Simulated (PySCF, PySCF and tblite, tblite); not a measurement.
# C₆H₁₁F: conformers and averaged spectra

Which conformers does C₆H₁₁F (`FCC1CCCC1`) populate, and what do their averaged NMR parameters look like?

Computed with tblite 0.8.0 (tight binding) and PySCF 2.14.0 (DFT, with response routines of our own); each step states its level. Atoms count from 0 throughout.

### Step 1. The molecule as given

18 atoms, charge 0, multiplicity 1; geometry from: MMFF94s geometry.

Bonds of the start (Å): C1–C2 1.52, C1–H7 1.10, C1–H8 1.10, C2–C3 1.53, C2–C6 1.53, C2–H9 1.10, C3–C4 1.53, C3–H10 1.10, C3–H11 1.09, C4–C5 1.55, C4–H12 1.10, C4–H13 1.11, C5–C6 1.54, C5–H14 1.11, C5–H15 1.11, C6–H16 1.09, C6–H17 1.10, F0–C1 1.38.

### Step 2. GFN2-xTB relaxation, conformer 1

What the job is given:

```
{"job": {"xc": "GFN2-xTB", "basis": "xTB", "kind": "relax"}, "charge": 0, "multiplicity": 1}
F      2.704900    -1.378900     0.347200
C      2.119700    -0.137600     0.253100
C      0.614500    -0.239500     0.436800
C     -0.105200    -0.950200    -0.709500
C     -1.573400    -0.592800    -0.463200
C     -1.541900     0.853700     0.092900
C     -0.067600     1.131300     0.458900
H      2.576100     0.482100     1.033100
H      2.379700     0.256900    -0.735500
H      0.415000    -0.772900     1.372300
H      0.233400    -0.534900    -1.666200
H      0.073500    -2.027500    -0.716000
H     -2.181600    -0.678300    -1.379700
H     -1.998700    -1.281400     0.290200
H     -2.194500     0.944700     0.981300
H     -1.900500     1.582700    -0.656800
H      0.033900     1.628300     1.427300
H      0.398000     1.773000    -0.299600
```

Started as:

```
$ OMP_NUM_THREADS=1 python ens_run.py task.json out
```

One launch serves the whole session.

The log of the run:

```text
step      E/eV     max force
  0    -631.41198    0.525
  1    -631.42433    0.251
  2    -631.42998    0.189
  3    -631.43115    0.091
  4    -631.43168    0.046
  5    -631.43198    0.040
  6    -631.43222    0.033
  7    -631.43236    0.026
  8    -631.43244    0.020
  9    -631.43249    0.017
 10    -631.43252    0.017
 11    -631.43255    0.014
 12    -631.43259    0.017
 13    -631.43264    0.018
 14    -631.43270    0.019
 15    -631.43277    0.022
 16    -631.43286    0.020
 17    -631.43294    0.015
 18    -631.43298    0.014
 19    -631.43302    0.012
 20    -631.43305    0.014
 21    -631.43310    0.018
 22    -631.43315    0.017
 23    -631.43319    0.016
 24    -631.43322    0.017
 25    -631.43325    0.015
 26    -631.43329    0.015
 27    -631.43333    0.014
 28    -631.43336    0.013
 29    -631.43339    0.016
 30    -631.43342    0.012
 31    -631.43343    0.009
 32    -631.43344    0.006
 33    -631.43345    0.006
 34    -631.43346    0.007
 35    -631.43346    0.008
 36    -631.43347    0.005
 37    -631.43347    0.003
```

Relaxing gained 0.021 eV and moved the atoms by 0.03 Å on average (rms).

GFN2-xTB relaxation, conformer 2:

What the job is given:

```
{"job": {"xc": "GFN2-xTB", "basis": "xTB", "kind": "relax"}, "charge": 0, "multiplicity": 1}
F      2.362600    -0.998400    -0.696200
C      2.122200    -0.123800     0.337900
C      0.643100     0.222200     0.434000
C     -0.265600    -0.993100     0.623500
C     -1.660200    -0.424800     0.345300
C     -1.443300     0.631500    -0.769100
C      0.080900     0.855600    -0.843300
H      2.474800    -0.617600     1.250200
H      2.727200     0.767600     0.137800
H      0.522200     0.908200     1.279500
H     -0.006000    -1.753700    -0.121100
H     -0.181600    -1.435000     1.619800
H     -2.378000    -1.210700     0.049400
H     -2.048900     0.062000     1.261400
H     -1.971000     1.571900    -0.521600
H     -1.832200     0.279500    -1.742100
H      0.343400     1.913100    -0.929100
H      0.499000     0.329300    -1.708200
```

The log of the run:

```text
step      E/eV     max force
  0    -631.40476    0.518
  1    -631.41789    0.256
  2    -631.42396    0.188
  3    -631.42520    0.093
  4    -631.42577    0.049
  5    -631.42609    0.044
  6    -631.42635    0.034
  7    -631.42650    0.025
  8    -631.42659    0.019
  9    -631.42663    0.018
 10    -631.42667    0.018
 11    -631.42670    0.015
 12    -631.42674    0.016
 13    -631.42679    0.021
 14    -631.42686    0.020
 15    -631.42695    0.023
 16    -631.42705    0.022
 17    -631.42714    0.017
 18    -631.42721    0.017
 19    -631.42725    0.015
 20    -631.42730    0.016
 21    -631.42736    0.019
 22    -631.42742    0.018
 23    -631.42746    0.017
 24    -631.42749    0.017
 25    -631.42751    0.014
 26    -631.42754    0.012
 27    -631.42756    0.010
 28    -631.42758    0.014
 29    -631.42761    0.014
 30    -631.42762    0.011
 31    -631.42764    0.007
 32    -631.42764    0.006
 33    -631.42765    0.004
 34    -631.42765    0.006
 35    -631.42766    0.006
 36    -631.42766    0.003
```

Relaxing gained 0.023 eV and moved the atoms by 0.03 Å on average (rms).

### Step 3. GFN2-xTB relaxation, conformer 3

What the job is given:

```
{"job": {"xc": "GFN2-xTB", "basis": "xTB", "kind": "relax"}, "charge": 0, "multiplicity": 1}
F      2.294900     1.055400     1.299600
C      1.721700     0.669300     0.114400
C      0.772800    -0.489700     0.402400
C      0.102800    -1.002400    -0.881600
C     -1.064700    -0.063400    -1.120700
C     -1.433800     0.535800     0.227700
C     -0.438100    -0.045100     1.230700
H      1.241300     1.540000    -0.315500
H      2.542800     0.344700    -0.537100
H      1.307800    -1.281400     0.922300
H      0.784600    -1.063600    -1.727400
H     -0.287400    -2.024200    -0.694400
H     -0.769000     0.737800    -1.807100
H     -1.906200    -0.585600    -1.586500
H     -2.464100     0.312100     0.513700
H     -1.342200     1.629400     0.205700
H     -0.888400    -0.922200     1.718500
H     -0.183600     0.659500     2.023800
```

The log of the run:

```text
step      E/eV     max force
  0    -631.39260    0.874
  1    -631.42077    0.264
  2    -631.42456    0.163
  3    -631.42900    0.136
  4    -631.43057    0.128
  5    -631.43206    0.076
  6    -631.43269    0.076
  7    -631.43329    0.060
  8    -631.43367    0.061
  9    -631.43391    0.035
 10    -631.43391    0.035
 11    -631.43400    0.030
 12    -631.43431    0.028
 13    -631.43441    0.031
 14    -631.43468    0.040
 15    -631.43483    0.041
 16    -631.43499    0.032
 17    -631.43510    0.026
 18    -631.43520    0.023
 19    -631.43530    0.025
 20    -631.43539    0.023
 21    -631.43545    0.015
 22    -631.43548    0.009
 23    -631.43548    0.008
 24    -631.43549    0.008
 25    -631.43550    0.009
 26    -631.43551    0.012
 27    -631.43553    0.010
 28    -631.43554    0.010
 29    -631.43555    0.009
 30    -631.43556    0.008
 31    -631.43557    0.009
 32    -631.43558    0.007
 33    -631.43559    0.009
 34    -631.43561    0.010
 35    -631.43563    0.013
 36    -631.43566    0.015
 37    -631.43569    0.011
 38    -631.43571    0.009
 39    -631.43573    0.009
 40    -631.43574    0.007
 41    -631.43574    0.005
 42    -631.43575    0.005
 43    -631.43575    0.004
 44    -631.43576    0.003
```

Gain 0.043 eV; displacement 0.03 Å root mean square.

### Step 4. Shieldings, conformer 1: CAM-B3LYP/pcSseg-1 in acetone

What the job is given:

```
{"job": {"xc": "CAM-B3LYP", "basis": "pcSseg-1", "solvent": "acetone", "kind": "nmr", "pop": true}, "charge": 0, "multiplicity": 1}
F      2.711842    -1.367571     0.325483
C      2.118482    -0.129750     0.239023
C      0.616043    -0.240023     0.440423
C     -0.110091    -0.961153    -0.695424
C     -1.572633    -0.583989    -0.468096
C     -1.537226     0.851336     0.087536
C     -0.073394     1.127265     0.472351
H      2.580931     0.492064     1.013450
H      2.363690     0.266158    -0.752519
H      0.431955    -0.772265     1.378730
H      0.237546    -0.572199    -1.654518
H      0.054601    -2.036852    -0.679441
H     -2.159302    -0.654665    -1.382555
H     -2.014514    -1.259028     0.265629
H     -2.191407     0.942744     0.953817
H     -1.878468     1.568615    -0.657863
H      0.012297     1.606831     1.446201
H      0.394961     1.781109    -0.265574
```

The log of the run:

```text
coarse grid: 14424 points
cycle   1  E = -334.7931013303  dE =  9.774e-01  |g| = 5.252e-01  |ddm| = 3.603e+00
cycle   2  E = -334.7920502076  dE =  1.051e-03  |g| = 5.932e-01  |ddm| = 7.025e-01
cycle   3  E = -334.8444769904  dE = -5.243e-02  |g| = 4.099e-02  |ddm| = 3.692e-01
cycle   4  E = -334.8447084291  dE = -2.314e-04  |g| = 2.244e-02  |ddm| = 4.295e-02
cycle   5  E = -334.8448171373  dE = -1.087e-04  |g| = 4.863e-03  |ddm| = 2.135e-02
cycle   6  E = -334.8448224421  dE = -5.305e-06  |g| = 4.703e-04  |ddm| = 4.344e-03
final grid: 137944 points
cycle   7  E = -334.9082913003  dE = -4.005e-05  |g| = 5.158e-03  |ddm| = 1.867e-02
cycle   8  E = -334.9082909804  dE =  3.199e-07  |g| = 5.682e-03  |ddm| = 7.733e-03
cycle   9  E = -334.9082969425  dE = -5.962e-06  |g| = 4.450e-04  |ddm| = 3.843e-03
cycle  10  E = -334.9082969682  dE = -2.562e-08  |g| = 2.154e-04  |ddm| = 4.514e-04
cycle  11  E = -334.9082969768  dE = -8.600e-09  |g| = 3.083e-05  |ddm| = 1.855e-04
cycle  12  E = -334.9082969770  dE = -2.134e-10  |g| = 8.822e-06  |ddm| = 3.255e-05
converged SCF energy = -334.9082969770

GIAO shielding tensors (ppm)
atom      isotropic    diamagn.    paramagn.     s11        s22        s33       span
  0 F      425.610     473.141     -47.530    383.281    427.565    465.985     82.703
  1 C       90.875     240.994    -150.119     49.841     76.706    146.079     96.238
  2 C      137.593     247.425    -109.833    110.908    143.705    158.165     47.258
  3 C      148.883     247.442     -98.559    126.607    151.877    168.164     41.557
  4 C      157.146     246.758     -89.612    128.095    169.346    173.998     45.902
  5 C      160.830     246.853     -86.023    130.629    174.490    177.371     46.742
  6 C      156.649     247.906     -91.258    126.652    167.745    175.550     48.898
  7 H       26.616      28.327      -1.712     21.335     28.589     29.923      8.588
  8 H       27.220      29.184      -1.964     22.881     28.912     29.866      6.985
  9 H       29.680      32.254      -2.574     26.600     27.745     34.695      8.095
 10 H       30.705      31.870      -1.165     26.197     29.377     36.543     10.346
 11 H       29.698      30.808      -1.110     24.871     28.416     35.806     10.935
 12 H       29.910      29.479       0.431     25.060     27.527     37.142     12.083
 13 H       30.079      30.397      -0.317     25.023     28.107     37.108     12.085
 14 H       29.977      29.794       0.183     24.798     27.899     37.234     12.436
 15 H       30.025      29.831       0.194     24.923     27.966     37.187     12.264
 16 H       30.099      30.765      -0.666     25.041     28.141     37.116     12.076
 17 H       30.780      31.718      -0.938     25.654     30.008     36.679     11.026
```

Run time: 53 s. Hardware: 1 thread of Arm Neoverse N1, shared host; peak memory 1 GiB.

This run: HOMO -10.19 eV, LUMO 2.39 eV; dipole 2.28 D.

[end of part 1 of 2]
